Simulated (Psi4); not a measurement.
**CH3Cl3Si (methyltrichlorosilane): wB97M-V/cc-pVDZ**

What is the vertical ionisation energy of CH3Cl3Si (methyltrichlorosilane) at wB97M-V/cc-pVDZ? 

The calculation is run with Psi4 1.11.

5 further runs of the same task are left out: 3 that didn't finish, 2 set aside as unsound or not needed.

**1. Starting point**

CH3Cl3Si: 8 atoms, total charge 0, spin state singlet. SMILES: `C[Si](Cl)(Cl)Cl`. The coordinates come from a PBE0-D4/def2-TZVP relaxation.

Bond lengths: C1–Si2 1.841 Å, Si2–Cl3 2.039 Å, Si2–Cl4 2.039 Å, Si2–Cl5 2.039 Å, C1–H6 1.092 Å, C1–H7 1.092 Å, C1–H8 1.092 Å. Some angles: C1–Si2–Cl3 110.7°, C1–Si2–Cl4 110.7°, C1–Si2–Cl5 110.6°, Cl3–Si2–Cl4 108.3°, Cl3–Si2–Cl5 108.3°, Cl4–Si2–Cl5 108.3°, Si2–C1–H6 110.0°, Si2–C1–H7 110.0°, Si2–C1–H8 110.0°, H6–C1–H7 109.0°.

**2. A single-point energy at wB97M-V/cc-pVDZ**

ch3cl3si_ase.py reads:

```python
import numpy as np
from ase.calculators.psi4 import Psi4
from ase import Atoms

mol = Atoms(['C', 'Si', 'Cl', 'Cl', 'Cl', 'H', 'H', 'H'], positions=[
    [-0.728900, -0.279600, 0.686100],
    [0.568900, 0.197900, -0.528700],
    [2.360400, -0.640000, -0.033600],
    [0.065900, -0.429500, -2.402200],
    [0.801200, 2.223000, -0.573800],
    [-0.844500, -1.365200, 0.700800],
    [-0.448300, 0.061100, 1.684800],
    [-1.682600, 0.175200, 0.410800],
])
calc = Psi4(atoms=mol, method='wb97m-v', basis='cc-pVDZ', memory='1600MB', num_threads=1, charge=0, multiplicity=1, label='calc')
calc.psi4.set_options({'puream': True, 'e_convergence': 1e-09, 'd_convergence': 1e-08, 'scf_type': 'pk', 'dft_radial_points': 99, 'dft_spherical_points': 590})
mol.calc = calc

print(f'energy: {mol.get_potential_energy():.6f} eV')
```

Run with:

```bash
$ python ch3cl3si_ase.py
```

calc.dat:

```text
[...]
  Running in c1 symmetry.
[...]
  Nuclear repulsion =  440.297333645516005
[...]
  Multiplicity = 1
[...]
  Nalpha       = 37
  Nbeta        = 37
[...]
    Number of basis functions: 101
[...]
   @RKS iter   1: -1709.95247211823835   -1.04816e-02   4.83928e-03 ADIIS/DIIS
[...]
   @RKS iter  11: -1710.08066294315859   -3.63798e-12   2.00909e-09 DIIS
[...]
    Orbital Energies [Eh]
    ---------------------
    Doubly Occupied:
       1A   -101.886827     2A   -101.886825     3A   -101.886818
       4A    -66.534003     5A    -10.371796     6A     -9.654749
       7A     -9.654726     8A     -9.654718     9A     -7.357046
      10A     -7.357042    11A     -7.357033    12A     -7.351193
      13A     -7.351191    14A     -7.351182    15A     -7.351125
      16A     -7.351124    17A     -7.351113    18A     -5.551470
      19A     -3.866601    20A     -3.866601    21A     -3.863123
      22A     -0.994530    23A     -0.952320    24A     -0.952307
      25A     -0.848132    26A     -0.640077    27A     -0.552535
      28A     -0.552533    29A     -0.511814    30A     -0.507695
      31A     -0.507693    32A     -0.455079    33A     -0.455078
      34A     -0.428057    35A     -0.428050    36A     -0.421807
[...]
  @RKS Final Energy: -1710.08066294315859
   => Energetics <=
    Nuclear Repulsion Energy =            440.2973336455160052
    One-Electron Energy =               -3237.9888634627632200
    Two-Electron Energy =                1173.4012359466487396
    DFT Exchange-Correlation Energy =     -86.0912788539980767
    Empirical Dispersion Energy =           0.0000000000000000
    VV10 Nonlocal Energy =                  0.3009097814377996
    Total Energy =                      -1710.0806629431585861
[...]
 Multipole Moments:
 ------------------------------------------------------------------------------------
     Multipole            Electronic (a.u.)      Nuclear  (a.u.)        Total (a.u.)
 ------------------------------------------------------------------------------------
 L = 1.  Multiply by 2.5417464519 to convert [e a0] to [Debye]
 Dipole X            :          5.2060425           -5.8010641           -0.5950216
 Dipole Y            :          1.9153883           -2.1345418           -0.2191536
 Dipole Z            :         -4.8730105            5.4298757            0.5568652
 Magnitude           :                                                    0.8439063
[...]
```

On the terminal:

```text
energy: -46533.665052 eV
```

Wall time 5.8 min (1 thread of Intel Xeon Platinum 8259CL at 2.50GHz (Skylake/Cascade Lake), shared host); peak memory 1 GiB.

**3. The doublet cation at the same level**

job.dat reads:

```
memory 1600 MB

molecule {
  1 2
  C
  Si 1 1.84066
  Cl 2 2.038792 1 110.65057
  Cl 2 2.038784 1 110.65206 3 120.00353
  Cl 2 2.038879 1 110.64618 3 -119.99857
  H 1 1.091836 2 109.96661 4 59.96902
  H 1 1.091886 6 108.97412 2 -120.60704
  H 1 1.091868 6 108.96984 7 -118.79801
  symmetry c1
}

set basis cc-pVDZ
set reference uks
set puream true
set e_convergence 1e-09
set d_convergence 1e-08
set scf_type pk
set dft_radial_points 99
set dft_spherical_points 590
set maxiter 200

energy_value, wavefunction = energy('wb97m-v', return_wfn=True)
```

Run with:

```bash
$ psi4 -i job.dat -o job.out -n 1
```

job.out:

```text
[...]
  Running in c1 symmetry.
[...]
  Nuclear repulsion =  440.297365594422615
[...]
  Multiplicity = 2
[...]
  Nalpha       = 37
  Nbeta        = 36
[...]
    Number of basis functions: 101
[...]
   @UKS iter   1: -1709.52892766745867    4.13064e-01   4.70445e-03 ADIIS/DIIS
[...]
   @UKS iter  13: -1709.65520524736348   -9.54969e-12   9.46163e-09 DIIS
[...]
   @S^2 Observed:                7.567155824E-01
[...]
    Orbital Energies [Eh]
    ---------------------
    Alpha Occupied:
       1A   -102.136586     2A   -102.136554     3A   -102.136553
       4A    -66.738333     5A    -10.539629     6A     -9.902412
       7A     -9.902379     8A     -9.902366     9A     -7.605917
      10A     -7.605883    11A     -7.605882    12A     -7.602710
      13A     -7.602682    14A     -7.602680    15A     -7.596522
      16A     -7.596494    17A     -7.596493    18A     -5.757245
      19A     -4.072451    20A     -4.072450    21A     -4.067970
      22A     -1.228866    23A     -1.190414    24A     -1.190402
      25A     -1.018334    26A     -0.855550    27A     -0.759887
      28A     -0.759884    29A     -0.718701    30A     -0.698651
      31A     -0.698649    32A     -0.686707    33A     -0.686703
      34A     -0.660381    35A     -0.652932    36A     -0.652921
[...]
  @UKS Final Energy: -1709.65520524736348
   => Energetics <=
    Nuclear Repulsion Energy =            440.2973655944226152
    One-Electron Energy =               -3221.4055696936875393
    Two-Electron Energy =                1157.0503844463667065
    DFT Exchange-Correlation Energy =     -85.8957867496344818
    Empirical Dispersion Energy =           0.0000000000000000
    VV10 Nonlocal Energy =                  0.2984011551692683
    Total Energy =                      -1709.6552052473634831
[...]
 Multipole Moments:
 ------------------------------------------------------------------------------------
     Multipole            Electronic (a.u.)      Nuclear  (a.u.)        Total (a.u.)
 ------------------------------------------------------------------------------------
 L = 1.  Multiply by 2.5417464519 to convert [e a0] to [Debye]
 Dipole X            :         -0.0003965            0.0002261           -0.0001704
 Dipole Y            :          0.0001182            0.0000107            0.0001289
 Dipole Z            :          7.6445735           -8.2275239           -0.5829503
 Magnitude           :                                                    0.5829504
[...]
```

Run time: 6.5 min. Hardware: 1 thread of Intel Xeon Platinum 8259CL at 2.50GHz (Skylake/Cascade Lake), shared host; peak memory 0.97 GiB.

**4. What came out**

Level: wB97M-V/cc-pVDZ.

| quantity | value |
| --- | --- |
| singlet CH3Cl3Si: total energy | -1710.08066 Eh |
| singlet CH3Cl3Si: dipole moment | 2.14 D |
| singlet CH3Cl3Si: HOMO energy | -11.31 eV |
| singlet CH3Cl3Si: LUMO energy | 2.52 eV |
| singlet CH3Cl3Si: HOMO–LUMO gap | 13.83 eV |
| doublet cation: total energy | -1709.65521 Eh |
| doublet cation: HOMO energy (highest over α and β) | -16.81 eV |
| doublet cation: LUMO energy (lowest over α and β) | -11.84 eV |
| doublet cation: ⟨S²⟩ | 0.757 |
| vertical ionisation energy (to the doublet cation) | 11.577 eV |

**Reading.** Removing an electron at fixed nuclei costs 11.58 eV (1117 kJ/mol). −ε(HOMO) before ionisation, 11.31 eV, is 0.27 eV below this ionisation energy.
